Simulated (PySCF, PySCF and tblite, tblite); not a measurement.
# C₇H₉N: conformers and averaged spectra, part 2 of 2

PySCF and tblite. Atoms count from 0. The steps go on from the part before.

## (5) Couplings, conformer 1: B3LYP/6-31G*+pcJ-1

What the job is given:

```
{"job": {"xc": "B3LYP", "basis": {"default": "6-31G*", "H": "pcJ-1"}, "nuclei": ["H", "F", "P", "Si", "B"], "kind": "j"}, "charge": 0, "multiplicity": 1}
C      2.299164     0.885630     0.174232
C      1.639963    -0.486726     0.323209
C      0.152386    -0.373229     0.159045
C     -0.432723    -0.298610    -1.103154
C     -1.805602    -0.158539    -1.197261
C     -2.552343    -0.097472    -0.030386
C     -1.877663    -0.181495     1.176760
N     -0.566728    -0.314838     1.271702
H      2.101765     1.301749    -0.811603
H      3.375305     0.804402     0.307428
H      1.906434     1.570073     0.922179
H      1.850041    -0.883746     1.316436
H      2.043877    -1.169927    -0.426785
H      0.181229    -0.353689    -1.989934
H     -2.287351    -0.099162    -2.163188
H     -3.625627     0.009663    -0.057927
H     -2.409126    -0.142054     2.119338
```

What it wrote:

```text
coarse grid: 14248 points
cycle   1  E = -326.9304849553  dE =  1.207e+00  |g| = 4.652e-01  |ddm| = 3.877e+00
cycle   2  E = -326.9181155797  dE =  1.237e-02  |g| = 5.328e-01  |ddm| = 1.079e+00
cycle   3  E = -326.9890578974  dE = -7.094e-02  |g| = 8.847e-02  |ddm| = 5.839e-01
cycle   4  E = -326.9903357926  dE = -1.278e-03  |g| = 4.529e-02  |ddm| = 1.064e-01
cycle   5  E = -326.9908103393  dE = -4.745e-04  |g| = 1.154e-02  |ddm| = 5.404e-02
cycle   6  E = -326.9908444616  dE = -3.412e-05  |g| = 4.017e-03  |ddm| = 1.590e-02
cycle   7  E = -326.9908485713  dE = -4.110e-06  |g| = 7.287e-04  |ddm| = 4.138e-03
final grid: 137800 points
cycle   8  E = -326.9266147138  dE = -4.503e-05  |g| = 6.967e-03  |ddm| = 3.153e-02
cycle   9  E = -326.9266103473  dE =  4.366e-06  |g| = 8.074e-03  |ddm| = 1.530e-02
cycle  10  E = -326.9266274140  dE = -1.707e-05  |g| = 1.464e-03  |ddm| = 8.911e-03
cycle  11  E = -326.9266279829  dE = -5.689e-07  |g| = 3.108e-04  |ddm| = 1.676e-03
cycle  12  E = -326.9266280055  dE = -2.266e-08  |g| = 1.001e-04  |ddm| = 3.796e-04
cycle  13  E = -326.9266280080  dE = -2.412e-09  |g| = 3.052e-05  |ddm| = 1.267e-04
cycle  14  E = -326.9266280081  dE = -1.787e-10  |g| = 1.360e-05  |ddm| = 3.783e-05
converged SCF energy = -326.9266280081

Indirect spin-spin couplings (Hz)
  i      j    bonds     total        FC       PSO       DSO        SD
  8 H    9 H    2    -13.432   -12.912     2.160    -2.680         -
  8 H   10 H    2    -13.538   -13.057     2.041    -2.522         -
  8 H   11 H    3     14.999    15.877     1.910    -2.788         -
  8 H   12 H    3      4.377     4.426     0.364    -0.413         -
  8 H   13 H    5      0.530     0.036    -1.046     1.540         -
  8 H   15 H    7     -0.220     0.044     0.479    -0.743         -
  8 H   16 H    6     -0.378    -0.058     0.621    -0.941         -
  9 H   10 H    2    -13.602   -13.061     2.158    -2.698         -
  9 H   11 H    3      4.057     4.154     0.354    -0.450         -
  9 H   12 H    3      4.072     4.168     0.374    -0.470         -
  9 H   13 H    5     -0.331    -0.155     0.489    -0.665         -
  9 H   14 H    6     -0.172     0.116     0.640    -0.928         -
  9 H   15 H    7     -0.472    -0.159     0.654    -0.967         -
  9 H   16 H    6     -0.227     0.067     0.649    -0.943         -
 10 H   11 H    3      4.379     4.415     0.314    -0.350         -
 10 H   12 H    3     15.098    15.976     1.922    -2.800         -
 10 H   13 H    5     -0.166     0.059     0.541    -0.766         -
 10 H   14 H    6     -0.293    -0.025     0.515    -0.783         -
 10 H   15 H    7     -0.210     0.039     0.441    -0.690         -
 10 H   16 H    6     -0.159    -0.028     0.236    -0.367         -
 11 H   12 H    2    -11.793   -11.442     1.847    -2.198         -
 11 H   13 H    4     -0.342     0.126     1.096    -1.565         -
 11 H   15 H    6     -0.585    -0.176     0.765    -1.174         -
 12 H   15 H    6     -0.869    -0.474     0.766    -1.161         -
 13 H   14 H    3      8.598     8.824     0.171    -0.396         -
 13 H   15 H    4      0.249     0.922     1.208    -1.881         -
 13 H   16 H    5      0.340     1.027     1.263    -1.950         -
 14 H   15 H    3      8.272     8.525     0.273    -0.526         -
 14 H   16 H    4      1.058     1.734     1.257    -1.933         -
 15 H   16 H    3      5.399     5.604     0.295    -0.499         -
```

Wall time 31 s (1 thread of Arm Neoverse V1, shared host); peak memory 0.96 GiB.

This run: HOMO -6.70 eV, LUMO -0.45 eV; dipole 1.81 D.

## (6) Couplings, conformer 2: B3LYP/6-31G*+pcJ-1

What the job is given:

```
{"job": {"xc": "B3LYP", "basis": {"default": "6-31G*", "H": "pcJ-1"}, "nuclei": ["H", "F", "P", "Si", "B"], "kind": "j"}, "charge": 0, "multiplicity": 1}
C      2.498677     0.535997     0.261999
C      1.579465    -0.575039    -0.224886
C      0.121686    -0.232546    -0.084956
C     -0.857666    -1.143072    -0.484210
C     -2.189019    -0.800522    -0.342940
C     -2.507291     0.439752     0.192011
C     -1.463992     1.272865     0.557651
N     -0.189331     0.949621     0.424631
H      2.318727     1.445494    -0.303510
H      3.539521     0.243943     0.143437
H      2.307054     0.748522     1.309613
H      1.774368    -1.493386     0.337112
H      1.783684    -0.793478    -1.277389
H     -0.570840    -2.099437    -0.896499
H     -2.968382    -1.486424    -0.644036
H     -3.533440     0.747490     0.319962
H     -1.650220     2.252250     0.980339
```

What it wrote:

```text
coarse grid: 14248 points
cycle   1  E = -326.9268677145  dE =  1.217e+00  |g| = 4.766e-01  |ddm| = 3.902e+00
cycle   2  E = -326.9102453971  dE =  1.662e-02  |g| = 5.591e-01  |ddm| = 1.107e+00
cycle   3  E = -326.9879155269  dE = -7.767e-02  |g| = 9.644e-02  |ddm| = 6.155e-01
cycle   4  E = -326.9895373783  dE = -1.622e-03  |g| = 4.476e-02  |ddm| = 1.162e-01
cycle   5  E = -326.9899971733  dE = -4.598e-04  |g| = 1.236e-02  |ddm| = 5.445e-02
cycle   6  E = -326.9900367469  dE = -3.957e-05  |g| = 4.031e-03  |ddm| = 1.605e-02
cycle   7  E = -326.9900408697  dE = -4.123e-06  |g| = 7.469e-04  |ddm| = 4.181e-03
final grid: 137800 points
cycle   8  E = -326.9257564421  dE = -4.193e-05  |g| = 6.818e-03  |ddm| = 2.836e-02
cycle   9  E = -326.9257522941  dE =  4.148e-06  |g| = 7.924e-03  |ddm| = 1.508e-02
cycle  10  E = -326.9257684981  dE = -1.620e-05  |g| = 1.517e-03  |ddm| = 8.882e-03
cycle  11  E = -326.9257690853  dE = -5.872e-07  |g| = 3.162e-04  |ddm| = 1.738e-03
cycle  12  E = -326.9257691087  dE = -2.348e-08  |g| = 9.634e-05  |ddm| = 3.701e-04
cycle  13  E = -326.9257691109  dE = -2.201e-09  |g| = 2.929e-05  |ddm| = 1.118e-04
cycle  14  E = -326.9257691111  dE = -1.894e-10  |g| = 1.200e-05  |ddm| = 3.734e-05
converged SCF energy = -326.9257691111

Indirect spin-spin couplings (Hz)
  i      j    bonds     total        FC       PSO       DSO        SD
  8 H    9 H    2    -12.954   -12.428     2.175    -2.701         -
  8 H   10 H    2    -14.585   -14.176     1.993    -2.402         -
  8 H   11 H    3     14.452    15.330     1.923    -2.801         -
  8 H   12 H    3      4.165     4.250     0.322    -0.408         -
  8 H   13 H    5     -0.272     0.021     0.706    -0.999         -
  8 H   14 H    6     -0.360    -0.044     0.624    -0.940         -
  8 H   15 H    7     -0.243     0.036     0.522    -0.801         -
  9 H   10 H    2    -12.963   -12.438     2.174    -2.700         -
  9 H   11 H    3      3.688     3.787     0.349    -0.448         -
  9 H   12 H    3      3.650     3.751     0.353    -0.453         -
  9 H   15 H    7     -0.275     0.043     0.659    -0.976         -
  9 H   16 H    6     -0.224     0.067     0.678    -0.969         -
 10 H   11 H    3      4.120     4.208     0.326    -0.414         -
 10 H   12 H    3     14.457    15.335     1.923    -2.801         -
 10 H   13 H    5     -0.272     0.021     0.706    -1.000         -
 10 H   14 H    6     -0.360    -0.043     0.624    -0.940         -
 10 H   15 H    7     -0.243     0.036     0.521    -0.801         -
 11 H   12 H    2    -18.613   -18.431     1.830    -2.012         -
 11 H   13 H    4     -0.618    -0.932    -0.571     0.885         -
 11 H   15 H    6     -1.383    -0.994     0.743    -1.132         -
 12 H   13 H    4     -0.620    -0.933    -0.569     0.882         -
 12 H   15 H    6     -1.385    -0.995     0.743    -1.133         -
 13 H   14 H    3      8.618     8.857     0.190    -0.429         -
 13 H   15 H    4      0.244     0.922     1.217    -1.895         -
 13 H   16 H    5      0.349     1.037     1.269    -1.957         -
 14 H   15 H    3      8.212     8.461     0.280    -0.529         -
 14 H   16 H    4      1.068     1.744     1.258    -1.934         -
 15 H   16 H    3      5.402     5.609     0.291    -0.498         -
```

Wall time 30 s (1 thread of Arm Neoverse V1, shared host); peak memory 0.97 GiB.

This run: HOMO -6.70 eV, LUMO -0.40 eV; dipole 1.85 D.

## (7) Boltzmann average: properties at PBE0/pcSseg-1 in chloroform

What the job is given:

```
{"job": {"study": "conf", "smiles": "CCc1ccccn1", "search": {"seed": 7595, "n_embed": 60, "ff_keep": 14, "window": 3.0, "nmax": 10, "temps": [250, 273.15, 298.15, 323.15, 373.15], "t_ref": 298.15, "order": 0.001}, "level": {"nmr": {"xc": "PBE0", "basis": "pcSseg-1", "solvent": "chloroform"}, "j": {"xc": "B3LYP", "basis": {"default": "6-31G*", "H": "pcJ-1"}, "nuclei": ["H", "F", "P", "Si", "B"]}}, "kind": "conf"}, "charge": 0, "multiplicity": 1}
C      2.299164     0.885630     0.174232
C      1.639963    -0.486726     0.323209
C      0.152386    -0.373229     0.159045
C     -0.432723    -0.298610    -1.103154
C     -1.805602    -0.158539    -1.197261
C     -2.552343    -0.097472    -0.030386
C     -1.877663    -0.181495     1.176760
N     -0.566728    -0.314838     1.271702
H      2.101765     1.301749    -0.811603
H      3.375305     0.804402     0.307428
H      1.906434     1.570073     0.922179
H      1.850041    -0.883746     1.316436
H      2.043877    -1.169927    -0.426785
H      0.181229    -0.353689    -1.989934
H     -2.287351    -0.099162    -2.163188
H     -3.625627     0.009663    -0.057927
H     -2.409126    -0.142054     2.119338
```

What it wrote:

```text
conformer  sym    E(xTB)   E(DFT)   G(298.15 K)  weight  dipole/D
    1     C1      0.000    0.000    0.000   0.6556    2.429
    2     Cs      0.580    0.492    0.381   0.3444    2.406

mean shielding (ppm) by class
class atoms           250 K   273.15 K   298.15 K   323.15 K   373.15 K
  0 C  0            169.534    169.641    169.741    169.829    169.974
  1 C  1            150.751    150.822    150.889    150.947    151.044
  2 C  2             16.863     16.917     16.968     17.012     17.085
  3 C  3             58.492     58.467     58.444     58.423      58.39
  4 C  4             43.429     43.445     43.461     43.474     43.497
  5 C  5             60.532     60.535     60.537     60.539     60.543
  6 C  6             31.675      31.68     31.685     31.689     31.695
  7 N  7            -74.965    -74.927    -74.891     -74.86    -74.808
  8 H  8,9,10         30.36     30.358     30.356     30.354     30.351
  9 H  11,12         28.712      28.71     28.707     28.705     28.701
 10 H  13            24.061     24.061     24.061      24.06      24.06
 11 H  14            23.569      23.57     23.571     23.571     23.572
 12 H  15            24.234     24.234     24.234     24.234     24.234
 13 H  16             22.83     22.829     22.828     22.828     22.827
```

The search (ETKDG and KDG, MMFF94s, GFN2-xTB) embedded 60 structures, kept 2 distinct ones after the force field and 2 after xTB; 2 were carried on (window 3.0 kcal/mol at the search's own energies). Energies: PBE0/pcSseg-1 in chloroform with D3(BJ).

Conformer by conformer (298 K):

```csv
no.,group,mirror pair,ΔE xTB,ΔE DFT,ΔG,weight (%),μ (D),C0–C1–C2–N7 (°),"A, B, C (GHz)"
1,C1,yes,0.00,0.00,0.00,65.6,2.43,-98,"4.69, 1.55, 1.28"
2,Cs,no,0.58,0.49,0.38,34.4,2.41,0,"4.98, 1.58, 1.22"
```

Energies in kcal/mol. ΔG holds xTB vibrations and rotation, symmetry numbers and mirror pairs.

Weights (%) by temperature:

```csv
no.,250 K,273 K,298 K,323 K,373 K
1,68.3,66.9,65.6,64.4,62.5
2,31.7,33.1,34.4,35.6,37.5
```

Other ways of weighting, at the same temperature:

```csv
scheme,1,2,mean μ (D)
DFT free energy,66,34,2.42
"DFT energy, symmetry counted",82,18,2.42
DFT energy alone,70,30,2.42
"xTB energy, symmetry counted",84,16,2.42
xTB free energy,69,31,2.42
lowest conformer only,100,0,2.43
equal weights,50,50,2.42
conformers found from three starts alone,100,0,2.43
```

Shifts against references run at the same level (1H TMS 31.70, 15N NH3 269.8, 13C TMS 187.6 ppm of shielding), by class of atoms, at 298 K:

```csv
atoms,environment,no. 1,no. 2,average
C2,substituted aromatic carbon next to a ring nitrogen,171.9,168.1,170.6
C6,aromatic CH next to a ring nitrogen,156.0,155.7,155.9
C4,aromatic CH,144.5,143.4,144.1
C3,aromatic CH,128.5,130.3,129.1
C5,aromatic CH,127.1,126.9,127.1
C1,sp3 CH2 on an aromatic ring,38.4,33.4,36.7
C0,methyl carbon,20.5,12.9,17.8
H16,hydrogen on an aromatic CH next to a ring nitrogen,8.85,8.91,8.87
H14,hydrogen on an aromatic CH,8.14,8.10,8.13
H13,hydrogen on an aromatic CH,7.63,7.65,7.64
H15,hydrogen on an aromatic CH,7.47,7.46,7.46
"H11, H12",hydrogen on an sp3 CH2 on an aromatic ring,2.92,3.12,2.99
"H8, H9, H10",hydrogen on a methyl carbon,1.29,1.44,1.34
N7,pyridine-type ring nitrogen,345.7,343.0,344.7
```

Couplings (Hz, B3LYP/6-31G*+pcJ-1; one pair named for each class), from conformers that hold 100 % of the weight:

```csv
pair,bonds,no. 1,no. 2,average
H11–H12,2,-11.8,-18.6,-14.1
H8–H9,2,-13.5,-13.5,-13.5
H13–H14,3,8.6,8.6,8.6
H14–H15,3,8.3,8.2,8.2
H8–H11,3,7.8,7.4,7.7
H15–H16,3,5.4,5.4,5.4
H14–H16,4,1.1,1.1,1.1
```

Effective distances for nuclear Overhauser effects, ⟨r⁻⁶⟩^(−1/6) over all pairs of two classes (Å): H13···H14 2.49; H14···H15 2.50; H15···H16 2.50; H8···H11 2.61; H11···H13 2.79; H8···H13 3.44.

## (8) What came out

This closing draws on all 2 parts.

| quantity | value |
| --- | --- |
| conformers | 2; the first in weight is no. 1 (C1), 66 % at 298 K |
| root-mean-square dipole | 2.42 D |
| averaged 13C shifts (PBE0/pcSseg-1 in chloroform) | 170.6, 155.9, 144.1, 129.1, 127.1, 36.7, 17.8 ppm |
| averaged 1H shifts (PBE0/pcSseg-1 in chloroform) | 8.87, 8.13, 7.64, 7.46, 2.99, 1.34 ppm |

What this shows: At 298 K conformer 1 holds 66 % of the ensemble (68 % at 250 K, 62 % at 373 K). Among conformers over 5 %, C0 differs by 7.6 ppm, while the average moves by 0.4 ppm from 250 to 373 K.
